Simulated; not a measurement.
# CaGdO3: from a guess to a relaxed structure, part 2 of 3

Where does this trial cell of CaGdO3 go when cell and atoms are let free?

DFT PBE, scalar-relativistic, plane waves, PAW.

## (4) Final relaxation

The end of the coarse run is made exact in the group found at a tolerance of 0.06 Å and reduced to its primitive cell.

Contents of input.yaml:

```yaml
crystal:
  lattice:
    - [4.3261194454, 0.0, 0.0]
    - [0.0, 4.3261194454, 0.0]
    - [0.0, 0.0, 4.3261194454]
  atoms:
    - { symbol: Ca, position: [0.5, 0.5, 0.5] }
    - { symbol: Gd, position: [0.0, 0.0, 0.0], spin: 7.09 }
    - { symbol: O, position: [0.5, 0.0, 0.0], spin: -0.24 }
    - { symbol: O, position: [0.0, 0.5, 0.0], spin: -0.24 }
    - { symbol: O, position: [0.0, 0.0, 0.5], spin: -0.24 }
basis:
  ecutwfc: 420
kpoints:
  mp_grid: { grid: [10, 10, 10] }
hamiltonian:
  xc: pbe
scf:
  occupations: { method: gaussian, width: 0.1 }
output:
  forces: true
  stress: true
  eigenvalues: true
  populations: true
magnetization:
  spin_polarized: true
relax:
  adjacent_minimum: "off"
  f_tol: 0.01
  max_steps: 80
  cell: { stress_tol: 0.05 }
```

The run is started by

```sh
> dft run input.yaml --threads 1 --pin off --max-ram 2048MiB --backend cpu --events-out ev --progress --plain --runs-dir out
```

The program printed:

```text
Warning: RAYON_NUM_THREADS=1 ignored (pool sized by the plan → 1); use --threads N
Gd: projections on atomic orbitals take those of the free atom [Kr 4d10] 4f7 5s2 5p6 5d1 6s2, of charge +0.00 (hamiltonian.pseudopotentials.projection_atoms); the dataset's partial waves leave at most 2.5e-4 of an orbital's norm unspanned inside its sphere
[... 10 set-up lines as earlier in the session ...]
Crystal: 5 atoms, lattice volume = 80.965 Å³
Basis set: ecut = 420 eV, 1575 PW (Γ), exchange–correlation on 60×60×60 points (8 copies of the dense FFT grid, shifted against one another)
Bands: 33, of which v1, the nominal top of the filled ones, is band 23 counted from 1 (22 counted from 0)
[... 1 set-up line as earlier in the session ...]
Space group: Pm-3m (ITA 221), of the structure as read, at distance tolerance 4.3e-5 Å
Magnetic group: BNS 221.92 (UNI 1594), of the structure as read, at distance tolerance 4.3e-5 Å
k-points: 56 of 1000
[... 8 set-up lines as earlier in the session ...]
Starting moments: Σ|m| = 7.81 μB on 4 of 5 sites
[... 2 set-up lines as earlier in the session ...]
SCF iter   1: F=—  HF=-12855.809751 eV  |F-HF|=—  |Δ(HF+E_count)|=         —  Δρ=4.95e-2 (↑4.95e-2 ↓4.70e-2)  dr2=8.20e0  dr2_m=6.56e-2  M=6.027 μB ∫|m|=7.301 μB  β_m=0.30  ethr=3.10e-3  ⟨swp⟩=7.6  Hψ=16749  notcnv=0
Mixer restart at iter 1: flushing history
preconditioner: auto → Kerker (q_TF=auto, 2.483 Å⁻¹)  [metal: Δε(μ)=0.002 eV  Ē_g=12.966 eV  σ=0.100 eV  W_gap=0.01  n_scr=18 (ndim 8)  ℏωp=26.7 eV  f_vac=0.000  D(μ)=3.26/eV (n_scr^D=26)]
spin=Collinear: Kerker preconditioning applied to the charge; magnetization (m = ρ↑ − ρ↓) channel mixes plain (no charge-response kernel on spin).
SCF iter   2: F=—  HF=-12853.792704 eV  |F-HF|=—  |Δ(HF+E_count)|=    2.02e0  Δρ=2.47e-2 (↑2.29e-2 ↓2.47e-2)  dr2=2.35e0  dr2_m=3.90e-2  M=6.004 μB ∫|m|=7.250 μB  β_m=0.41  ethr=3.10e-3  ⟨swp⟩=3.0  Hψ=7396  notcnv=0  defer=399
SCF iter   3: F=—  HF=-12854.688021 eV  |F-HF|=—  |Δ(HF+E_count)|=   8.95e-1  Δρ=1.29e-2 (↑1.20e-2 ↓1.29e-2)  dr2=6.46e-1  dr2_m=1.99e-2  M=6.001 μB ∫|m|=7.231 μB  β_m=0.68  ethr=3.10e-3  ⟨swp⟩=3.0  Hψ=6928  notcnv=0  defer=400
SCF iter   4: F=—  HF=-12855.956591 eV  |F-HF|=—  |Δ(HF+E_count)|=    1.27e0  Δρ=8.19e-3 (↑7.05e-3 ↓8.19e-3)  dr2=2.04e-1  dr2_m=1.19e-3  M=6.000 μB ∫|m|=7.238 μB  β_m=0.82  ethr=1.40e-3  ⟨swp⟩=2.7  Hψ=6934  notcnv=0  defer=391
SCF iter   5: F=—  HF=-12856.172148 eV  |F-HF|=—  |Δ(HF+E_count)|=         —  Δρ=4.30e-3 (↑2.65e-3 ↓4.30e-3)  dr2=4.70e-2  dr2_m=3.44e-3  M=6.000 μB ∫|m|=7.274 μB  β_m=0.82  ethr=4.44e-4  ⟨swp⟩=2.8  Hψ=7678  notcnv=0  defer=275
Mixer restart at iter 5: flushing history
SCF iter   6: F=—  HF=-12856.189706 eV  |F-HF|=—  |Δ(HF+E_count)|=   1.76e-2  Δρ=5.37e-3 (↑5.37e-3 ↓2.57e-3)  dr2=4.26e-2  dr2_m=2.18e-3  M=6.000 μB ∫|m|=7.225 μB  β_m=0.75  ethr=1.02e-4  ⟨swp⟩=2.1  Hψ=7201  notcnv=0  defer=275
SCF iter   7: F=—  HF=-12856.203770 eV  |F-HF|=—  |Δ(HF+E_count)|=   1.41e-2  Δρ=1.89e-3 (↑1.37e-3 ↓1.89e-3)  dr2=7.07e-3  dr2_m=6.95e-4  M=6.000 μB ∫|m|=7.259 μB  β_m=0.81  ethr=9.26e-5  ⟨swp⟩=2.2  Hψ=6845  notcnv=0  defer=275
SCF iter   8: F=—  HF=-12856.209184 eV  |F-HF|=—  |Δ(HF+E_count)|=   5.41e-3  Δρ=1.18e-3 (↑9.12e-4 ↓1.18e-3)  dr2=3.60e-3  dr2_m=9.32e-5  M=6.000 μB ∫|m|=7.252 μB  β_m=0.72  ethr=1.54e-5  ⟨swp⟩=2.0  Hψ=7021  notcnv=0  defer=273
SCF iter   9: F=—  HF=-12856.210006 eV  |F-HF|=—  |Δ(HF+E_count)|=   8.23e-4  Δρ=2.66e-4 (↑2.66e-4 ↓2.12e-4)  dr2=1.70e-4  dr2_m=8.46e-6  M=6.000 μB ∫|m|=7.250 μB  β_m=0.86  ethr=7.82e-6  ⟨swp⟩=2.1  Hψ=5958  notcnv=0  defer=273
SCF iter  10: F=—  HF=-12856.210099 eV  |F-HF|=—  |Δ(HF+E_count)|=   9.23e-5  Δρ=6.81e-5 (↑6.55e-5 ↓6.81e-5)  dr2=3.66e-5  dr2_m=2.18e-7  M=6.000 μB ∫|m|=7.250 μB  β_m=0.93  ethr=3.70e-7  ⟨swp⟩=2.0  Hψ=6035  notcnv=0  defer=273
SCF iter  11: F=—  HF=-12856.210609 eV  |F-HF|=—  |Δ(HF+E_count)|=   5.11e-4  Δρ=4.19e-5 (↑4.19e-5 ↓3.13e-5)  dr2=4.94e-6  dr2_m=1.19e-7  M=6.000 μB ∫|m|=7.250 μB  β_m=0.90  ethr=7.96e-8  ⟨swp⟩=2.0  Hψ=6158  notcnv=0  defer=273
SCF iter  12: F=—  HF=-12856.210609 eV  |F-HF|=—  |Δ(HF+E_count)|=   3.13e-7  Δρ=1.15e-5 (↑1.15e-5 ↓8.28e-6)  dr2=1.35e-7  dr2_m=3.61e-8  M=6.000 μB ∫|m|=7.250 μB  β_m=0.95  ethr=1.07e-8  ⟨swp⟩=2.0  Hψ=6084  notcnv=0  defer=273
SCF iter  13: F=—  HF=-12856.210609 eV  |F-HF|=—  |Δ(HF+E_count)|=   4.08e-8  Δρ=1.73e-6 (↑1.73e-6 ↓1.43e-6)  dr2=5.90e-9  dr2_m=3.67e-10  M=6.000 μB ∫|m|=7.250 μB  β_m=0.98  ethr=2.93e-10  ⟨swp⟩=2.2  Hψ=5611  notcnv=0  defer=273
SCF iter  14: F=-12856.210609 eV  HF=-12856.210609 eV  |F-HF|=9.57e-10  |Δ(HF+E_count)|=   6.97e-9  Δρ=8.81e-7 (↑8.81e-7 ↓4.74e-7)  dr2=1.42e-9  dr2_m=4.68e-11  M=6.000 μB ∫|m|=7.250 μB  ethr=1.28e-11  ⟨swp⟩=8.0  Hψ=14235  notcnv=0
SCF 1 converged in 14 iterations: F = -12856.210609 eV  dr2 = 1.42e-9
relax step   1: F+E_penalty+E_count = -12856.21060915 eV  Δ(F+E_penalty+E_count) = +0.000e0 eV  max|allowed force component| = 4.113e-29 eV/Å  Δτ_max = 0.0000 Å  P = -1.170 GPa  Ω = 80.965 Å³  (14 SCF iters, dr2 threshold 1.00e-7 eV, accepted)
Crystal: 5 atoms, lattice volume = 79.836 Å³
Basis set: ecut = 420 eV, 1551 PW (Γ), exchange–correlation on 60×60×60 points (8 copies of the dense FFT grid, shifted against one another)
Initial density: handed on by an earlier stage of this run
Starting moments: Σ|m| = 7.81 μB on 4 of 5 sites; this step starts from the density that it was given
Initial wavefunctions: those handed on with the density
iter 1 solved again at ethr=2.64e-6 eV; its pass at ethr=3.10e-3 eV (dr2=1.21e-3 eV) is discarded
SCF iter   1: F=—  HF=-12856.216227 eV  |F-HF|=—  |Δ(HF+E_count)|=         —  Δρ=1.41e-3 (↑1.11e-3 ↓1.41e-3)  dr2=1.25e-3  dr2_m=6.79e-4  M=6.000 μB ∫|m|=7.220 μB  β_m=0.65  ethr=2.64e-6  ⟨swp⟩=1.4  Hψ=18417  notcnv=0
preconditioner: auto → Resta (q_TF=auto, 2.489 Å⁻¹)  ε∞=5.1  [insulator: Δε(μ)=0.504 eV  Ē_g=13.294 eV  σ=0.100 eV  W_gap=0.60  n_scr=18 (ndim 8)  ℏωp=26.9 eV  f_vac=0.021  D(μ)=1.95/eV (n_scr^D=18)  ε∞_Penn≈5.1]
spin=Collinear: Resta preconditioning applied to the charge; magnetization (m = ρ↑ − ρ↓) channel mixes plain (no charge-response kernel on spin).
SCF iter   2: F=—  HF=-12856.217139 eV  |F-HF|=—  |Δ(HF+E_count)|=   9.13e-4  Δρ=8.06e-4 (↑8.06e-4 ↓5.47e-4)  dr2=2.74e-4  dr2_m=3.02e-4  M=6.000 μB ∫|m|=7.223 μB  β_m=0.44  ethr=2.64e-6  ⟨swp⟩=2.1  Hψ=6582  notcnv=0
SCF iter   3: F=—  HF=-12856.217126 eV  |F-HF|=—  |Δ(HF+E_count)|=   1.36e-5  Δρ=4.25e-4 (↑3.62e-4 ↓4.25e-4)  dr2=6.27e-5  dr2_m=9.67e-5  M=6.000 μB ∫|m|=7.219 μB  β_m=0.57  ethr=5.96e-7  ⟨swp⟩=2.0  Hψ=6246  notcnv=0
SCF iter   4: F=—  HF=-12856.217266 eV  |F-HF|=—  |Δ(HF+E_count)|=   1.40e-4  Δρ=1.34e-4 (↑1.34e-4 ↓1.15e-4)  dr2=1.72e-5  dr2_m=9.16e-6  M=6.000 μB ∫|m|=7.217 μB  β_m=0.79  ethr=1.36e-7  ⟨swp⟩=2.1  Hψ=6102  notcnv=0
SCF iter   5: F=—  HF=-12856.217289 eV  |F-HF|=—  |Δ(HF+E_count)|=   2.37e-5  Δρ=3.74e-5 (↑2.06e-5 ↓3.74e-5)  dr2=2.47e-6  dr2_m=1.51e-7  M=6.000 μB ∫|m|=7.216 μB  β_m=0.75  ethr=3.73e-8  ⟨swp⟩=2.0  Hψ=5774  notcnv=0
SCF iter   6: F=—  HF=-12856.217290 eV  |F-HF|=—  |Δ(HF+E_count)|=   1.06e-6  Δρ=7.01e-6 (↑6.94e-6 ↓7.01e-6)  dr2=2.28e-7  dr2_m=6.61e-9  M=6.000 μB ∫|m|=7.215 μB  β_m=0.87  ethr=5.38e-9  ⟨swp⟩=2.1  Hψ=5744  notcnv=0
SCF iter   7: F=-12856.217290 eV  HF=-12856.217291 eV  |F-HF|=1.32e-7  |Δ(HF+E_count)|=   1.08e-7  Δρ=9.72e-6 (↑9.72e-6 ↓3.87e-6)  dr2=1.33e-7  dr2_m=6.82e-9  M=6.000 μB ∫|m|=7.215 μB  ethr=4.96e-10  ⟨swp⟩=3.1  Hψ=12731  notcnv=0
SCF 2 converged in 7 iterations: F = -12856.217290 eV  dr2 = 1.33e-7
relax step   2: F+E_penalty+E_count = -12856.21729043 eV  Δ(F+E_penalty+E_count) = -6.681e-3 eV  max|allowed force component| = 7.409e-30 eV/Å  Δτ_max = 0.0000 Å  P = +0.216 GPa  Ω = 79.836 Å³  energy of the carried Pulay correction = +3.247e-3 eV  (7 SCF iters, dr2 threshold 5.00e-7 eV, accepted)
Crystal: 5 atoms, lattice volume = 80.010 Å³
iter 1 solved again at ethr=7.78e-8 eV; its pass at ethr=3.10e-3 eV (dr2=3.58e-5 eV) is discarded
SCF iter   1: F=—  HF=-12856.216875 eV  |F-HF|=—  |Δ(HF+E_count)|=         —  Δρ=2.21e-4 (↑1.70e-4 ↓2.21e-4)  dr2=2.91e-5  dr2_m=1.68e-5  M=6.000 μB ∫|m|=7.220 μB  β_m=0.65  ethr=7.78e-8  ⟨swp⟩=2.0  Hψ=18251  notcnv=0
preconditioner: auto → Resta (q_TF=auto, 2.488 Å⁻¹)  ε∞=5.1  [insulator: Δε(μ)=0.503 eV  Ē_g=13.285 eV  σ=0.100 eV  W_gap=0.61  n_scr=18 (ndim 8)  ℏωp=26.9 eV  f_vac=0.024  D(μ)=1.97/eV (n_scr^D=18)  ε∞_Penn≈5.1]
spin=Collinear: Resta preconditioning applied to the charge; magnetization (m = ρ↑ − ρ↓) channel mixes plain (no charge-response kernel on spin).
SCF iter   2: F=—  HF=-12856.216897 eV  |F-HF|=—  |Δ(HF+E_count)|=   2.28e-5  Δρ=1.25e-4 (↑1.25e-4 ↓8.52e-5)  dr2=6.86e-6  dr2_m=7.26e-6  M=6.000 μB ∫|m|=7.219 μB  β_m=0.45  ethr=6.33e-8  ⟨swp⟩=2.0  Hψ=5950  notcnv=0
SCF iter   3: F=—  HF=-12856.216898 eV  |F-HF|=—  |Δ(HF+E_count)|=   2.34e-7  Δρ=6.50e-5 (↑5.52e-5 ↓6.50e-5)  dr2=1.56e-6  dr2_m=2.27e-6  M=6.000 μB ∫|m|=7.220 μB  β_m=0.57  ethr=1.49e-8  ⟨swp⟩=2.0  Hψ=5680  notcnv=0
SCF iter   4: F=—  HF=-12856.216901 eV  |F-HF|=—  |Δ(HF+E_count)|=   3.40e-6  Δρ=2.12e-5 (↑2.12e-5 ↓1.82e-5)  dr2=4.63e-7  dr2_m=2.30e-7  M=6.000 μB ∫|m|=7.220 μB  β_m=0.79  ethr=3.40e-9  ⟨swp⟩=2.1  Hψ=6063  notcnv=0
SCF iter   5: F=—  HF=-12856.216902 eV  |F-HF|=—  |Δ(HF+E_count)|=   6.32e-7  Δρ=6.60e-6 (↑3.67e-6 ↓6.60e-6)  dr2=7.27e-8  dr2_m=4.27e-9  M=6.000 μB ∫|m|=7.220 μB  β_m=0.72  ethr=1.01e-9  ⟨swp⟩=2.0  Hψ=5756  notcnv=0
SCF iter   6: F=-12856.216902 eV  HF=-12856.216902 eV  |F-HF|=2.26e-8  |Δ(HF+E_count)|=   3.26e-8  Δρ=2.58e-6 (↑2.58e-6 ↓1.93e-6)  dr2=2.34e-8  dr2_m=2.16e-10  M=6.000 μB ∫|m|=7.220 μB  ethr=1.58e-10  ⟨swp⟩=2.9  Hψ=12249  notcnv=0
SCF 3 converged in 6 iterations: F = -12856.216902 eV  dr2 = 2.34e-8
relax step   3: F+E_penalty+E_count = -12856.21690163 eV  Δ(F+E_penalty+E_count) = +3.888e-4 eV  max|allowed force component| = 5.972e-30 eV/Å  Δτ_max = 0.0000 Å  P = -0.006 GPa  Ω = 80.010 Å³  energy of the carried Pulay correction = +2.743e-3 eV  (6 SCF iters, dr2 threshold 1.17e-7 eV, accepted)
[... 14 lines left out ...]
relax step   4: F+E_penalty+E_count = -12856.21410409 eV  Δ(F+E_penalty+E_count) = +2.798e-3 eV  max|allowed force component| = 4.174e-30 eV/Å  Δτ_max = 0.0000 Å  P = -0.067 GPa  Ω = 80.010 Å³  stress off target by 6.71e-2 GPa  SCF on the basis re-selected at this cell (its energy is not comparable with the rows above)  (9 SCF iters)
[... 12 lines left out ...]
relax step   5: F+E_penalty+E_count = -12856.21426800 eV  Δ(F+E_penalty+E_count) = -1.639e-4 eV  max|allowed force component| = 5.946e-30 eV/Å  Δτ_max = 0.0000 Å  P = -0.001 GPa  Ω = 79.957 Å³  energy of the carried Pulay correction = +1.526e-4 eV  (6 SCF iters, dr2 threshold 1.13e-8 eV, accepted)
iter 1 solved again at ethr=8.19e-8 eV; its pass at ethr=3.10e-3 eV (dr2=3.77e-5 eV) is discarded
SCF iter   1: F=—  HF=-12856.214254 eV  |F-HF|=—  |Δ(HF+E_count)|=         —  Δρ=4.47e-7 (↑3.10e-7 ↓4.47e-7)  dr2=1.77e-10  dr2_m=2.50e-11  M=6.000 μB ∫|m|=7.219 μB  β_m=0.65  ethr=8.19e-8  ⟨swp⟩=3.5  Hψ=28596  notcnv=0
eigensolver tolerance schedule: the retry pair's looser diagonalisation over-reported the residual by 212427.46 of it (diagonalisation noise at an unbounded share of the residual, at the tolerance the schedule requests for it); recorded, not acted on — ethr = c·dr2/N_el stays at c = 1.0e-1
spin=Collinear: Resta preconditioning applied to the charge; magnetization (m = ρ↑ − ρ↓) channel mixes plain (no charge-response kernel on spin).
SCF iter   2: F=—  HF=-12856.214254 eV  |F-HF|=—  |Δ(HF+E_count)|=   2.08e-7  Δρ=3.04e-7 (↑3.04e-7 ↓2.44e-7)  dr2=3.20e-10  dr2_m=9.31e-12  M=6.000 μB ∫|m|=7.219 μB  β_m=0.30  ethr=1.00e-12  ⟨swp⟩=4.2  Hψ=10487  notcnv=0
SCF iter   3: F=—  HF=-12856.214254 eV  |F-HF|=—  |Δ(HF+E_count)|=    0.00e0  Δρ=2.51e-7 (↑2.51e-7 ↓2.00e-7)  dr2=2.21e-10  dr2_m=6.91e-12  M=6.000 μB ∫|m|=7.219 μB  β_m=0.65  ethr=1.00e-12  ⟨swp⟩=1.0  Hψ=3696  notcnv=0
SCF iter   4: F=—  HF=-12856.214254 eV  |F-HF|=—  |Δ(HF+E_count)|=  5.09e-11  Δρ=1.28e-7 (↑1.28e-7 ↓9.89e-8)  dr2=1.79e-11  dr2_m=2.76e-12  M=6.000 μB ∫|m|=7.219 μB  β_m=0.64  ethr=1.00e-12  ⟨swp⟩=2.3  Hψ=5713  notcnv=0
SCF iter   5: F=—  HF=-12856.214254 eV  |F-HF|=—  |Δ(HF+E_count)|=  1.46e-11  Δρ=1.68e-7 (↑1.68e-7 ↓1.05e-7)  dr2=7.64e-11  dr2_m=1.11e-12  M=6.000 μB ∫|m|=7.219 μB  β_m=0.76  ethr=1.00e-12  ⟨swp⟩=1.0  Hψ=3696  notcnv=0
SCF iter   6: F=-12856.214254 eV  HF=-12856.214254 eV  |F-HF|=0.00e0  |Δ(HF+E_count)|=  1.27e-11  Δρ=2.59e-8 (↑2.10e-8 ↓2.59e-8)  dr2=1.19e-12  dr2_m=1.18e-14  M=6.000 μB ∫|m|=7.219 μB  ethr=1.00e-12  ⟨swp⟩=3.0  Hψ=11212  notcnv=0
SCF 6 converged in 6 iterations: F = -12856.214254 eV  dr2 = 1.19e-12
relax step   6: F+E_penalty+E_count = -12856.21425393 eV  Δ(F+E_penalty+E_count) = +1.407e-5 eV  max|allowed force component| = 6.483e-30 eV/Å  Δτ_max = 0.0000 Å  P = -0.003 GPa  Ω = 79.957 Å³  stress off target by 2.98e-3 GPa  SCF on the basis re-selected at this cell (its energy is not comparable with the rows above)  (6 SCF iters)
basis re-selected at this cell: Δ(F+E_penalty+E_count) = +1.407e-5 eV, ΔP = -0.002 GPa vs the last step (what re-selecting the basis moved, of the pressure what is left beyond the Pulay correction that the steps carried, after the strain that the cell walked since its last selection, with what the two solves' SCF thresholds leave and, on support functions, any second-order correction that the steps lacked; it is no measure of the basis error at this ecutwfc). This SCF's stress stands 2.98e-3 GPa from its target on what of the cell is left free (relax.cell.stress_tol is 5.00e-2 GPa) and its largest allowed force component is 6.48e-30 eV/Å (relax.f_tol is 1.00e-2 eV/Å): within both
SCF converged after 6 iterations
Magnetization: 6.0000 μB (26.0000 up, 20.0000 down)
Absolute magnetization: 7.2190 μB (∫|ρ↑−ρ↓|, with the PAW one-centre terms)
Spin contamination: 0.4859 ħ² per cell (⟨S²⟩ above its minimum at these occupations)
Per-site moments (μB) at R_I (Å): [(0.010382623306896781, 1.2565934728187536), (6.37992131188985, 0.8885457658248943), (-0.19653346446113185, 0.8885457658248943), (-0.19653346446113218, 0.8885457658248943), (-0.19653346446113146, 0.8885457658248943)]
Free energy (F): -12856.214254 eV
Harris-Foulkes:  -12856.214254 eV  (|F-HF|=0.00e0)
Internal energy: -12856.204421 eV  (E = F + TS)
E sigma→0 (E₀):  -12856.209338 eV
Entropy (-TS):   -0.009833 eV (-1.967 meV/atom)
Fermi energy:    7.753753 eV
--- Per-component energies (eV) ---
  E_band       = -181.889162
  E_kinetic    = 1213.976958
  E_local      = -4125.542738  (includes V_loc(G=0)·N_el)
  E_nonlocal   = 484.359578
  E_hartree    = 1613.224008
  E_xc         = -597.571034
  E_vxc        = -713.711555  (∫ρ·V_xc dr)
  E_paw        = -7774.914029  (= ΣΔE_a)
  E_vpaw       = -267.426667  (= ΣTr[D̂ρ^β])
  E_aug_tail   = 0.007181  (compensation charges beyond the density's cutoff)
  E_ewald      = -3669.744346
  E_smearing   = -0.009833  (= −TS)
  E_closure    = -0.000000  (closes the sum)
  Σ components = -12856.214254   (vs F -12856.214254, Δ=0.00e0)
--- Forces (eV/Å), atoms counted from 1 ---
  atom   1  Ca    -0.00000000    -0.00000000    -0.00000000
  atom   2  Gd     0.00000000     0.00000000    -0.00000000
  atom   3  O      0.00000000    -0.00000000    -0.00000000
  atom   4  O      0.00000000     0.00000000     0.00000000
  atom   5  O     -0.00000000     0.00000000     0.00000000
  max |Σ_I F_I| component: 4.40e-30 eV/Å
--- Stress (GPa, compression-positive) ---
       -0.002979       0.000000      -0.000000
        0.000000      -0.002979       0.000000
       -0.000000       0.000000      -0.002979
  P = ⅓ Tr σ = -0.0030 GPa (-0.030 kbar)
--- Band table (eV; the first three rows and the last of 112) ---
  k-point 0 ↑: bands = ["-34.0491", "-32.9619", "-13.8840", "-13.8840", "-13.8840", "-11.7799", "-11.7799", "-11.7799", "-8.3805", "-8.1817", "-8.1817", "5.4250", "5.4250", "5.4250", "5.6353", "5.6353", "5.6353", "6.1096", "6.4903", "6.4903", "6.4903", "7.3804", "7.3804", "7.3804", "8.7683", "8.7683", "8.7683", "10.8106", "11.6543", "11.6543", "11.8893", "11.8893", "11.8893"]
  k-point 1 ↑: bands = ["-34.0486", "-32.9619", "-13.8871", "-13.8835", "-13.8835", "-11.8980", "-11.7791", "-11.7791", "-8.3348", "-8.1803", "-8.0175", "5.3979", "5.4294", "5.4294", "5.6212", "5.6384", "5.6384", "6.1089", "6.4079", "6.4641", "6.4641", "7.3069", "7.3069", "7.3412", "8.4340", "8.7543", "8.7543", "11.0114", "11.7247", "11.7432", "11.9354", "12.0273", "12.0273"]
  k-point 2 ↑: bands = ["-34.0471", "-32.9617", "-13.8952", "-13.8820", "-13.8820", "-12.1643", "-11.7769", "-11.7769", "-8.3009", "-8.1766", "-7.5338", "5.3186", "5.4405", "5.4405", "5.5832", "5.6519", "5.6519", "6.1070", "6.1668", "6.3841", "6.3841", "7.1340", "7.1340", "7.2477", "7.7127", "8.7274", "8.7274", "11.5097", "11.9264", "11.9695", "12.0696", "12.3686", "12.3686"]
  k-point 55 ↓: bands = ["-32.9518", "-31.2173", "-13.8917", "-13.8917", "-13.8917", "-11.4978", "-11.4978", "-11.4978", "-5.6711", "-5.6711", "-5.6711", "4.3761", "4.3761", "4.4967", "4.4967", "4.4967", "4.9180", "7.5172", "7.5172", "7.5172", "10.9904", "11.0034", "11.0034", "11.0034", "11.1202", "11.1202", "11.1202", "12.4069", "12.4069", "12.4069", "13.1616", "13.1616", "14.0985"]
--- Relaxed structure (4 steps of the walk, 4 accepted, 2 SCFs on fresh bases) ---
  F+E_penalty+E_count = -12856.21425393 eV   max|allowed force component| = 6.483e-30 eV/Å   (the final SCF, on the basis selected at the relaxed cell)
  cell:  # Å, volume = 79.9572 Å³
    - [4.308100682787366, -2.6882772140405166e-34, -3.009265538105056e-35]
    - [-2.6882772140405166e-34, 4.308100682787366, -3.209883240645393e-35]
    - [9.830267424476516e-35, -3.209883240645393e-35, 4.308100682787366]
  atoms:
    - { symbol: Ca, position: [0.5, 0.5, 0.5] }
    - { symbol: Gd, position: [1.4839549767685721e-36, 1.350399028900411e-34, 4.451864930445421e-36] }
    - { symbol: O, position: [0.5, -1.4691154270452173e-34, -1.0387684837694171e-35] }
    - { symbol: O, position: [1.0536080335375583e-34, 0.5, 1.9291414698574892e-35] }
    - { symbol: O, position: [1.6323504744947805e-35, -3.561491944351782e-35, 0.5] }
--- Löwdin populations: 5 sites ---
  site symbol       q [e]    m [muB]
     0     Ca      8.2465     0.0045
     1     Gd     17.4479     6.5938
     2      O      6.6732    -0.2060
     3      O      6.6732    -0.2060
     4      O      6.6732    -0.2060
  spilling = 0.006219 (of n_electrons = 46.000000)
```

Wall time 3 min (1 thread of AMD EPYC 7R43 (Zen 3), shared host); peak memory 0.59 GiB.

Relaxation path:

```
step  energy from step 1 (eV/cell)  largest force component (eV/Å)  pressure (GPa)  volume (Å³)
   1                        0.0000                          0.0000           -1.17        80.96
   2                       -0.0067                          0.0000            0.22        79.84
   3                       -0.0063                          0.0000           -0.01        80.01
   4                       -0.0035                          0.0000           -0.07        80.01
   5                       -0.0037                          0.0000            0.00        79.96
   6                       -0.0036                          0.0000            0.00        79.96
```

Step 1 is the start. Steps 4, 6 each repeat the geometry before them on a plane-wave basis chosen anew, so the energy can jump there without any move.

|  | before | after | change |
| --- | --- | --- | --- |
| a (Å) | 4.326 | 4.308 | -0.4 % |
| b (Å) | 4.326 | 4.308 | -0.4 % |
| c (Å) | 4.326 | 4.308 | -0.4 % |
| volume (Å³/atom) | 16.19 | 15.99 | -1.2 % |
| shortest distance (Å) | 2.163 | 2.154 | -0.4 % |
| space group (0.01 Å) | Pm-3m | Pm-3m | same |

Forces and stress were held to the start's 48 operations: a distortion of lower symmetry was not tested.

Per atom:

| atom | moment in the atom's sphere (μB) | Löwdin electrons |
| --- | --- | --- |
| Ca1 | 0.01 | 8.25 |
| Gd2 | 6.38 | 17.45 |
| O3 | -0.20 | 6.67 |
| O4 | -0.20 | 6.67 |
| O5 | -0.20 | 6.67 |

The Löwdin counts miss 0.29 of the 46 electrons, which the atomic orbitals do not span, so they are no charges.

(Part 2 of 3 ends here.)
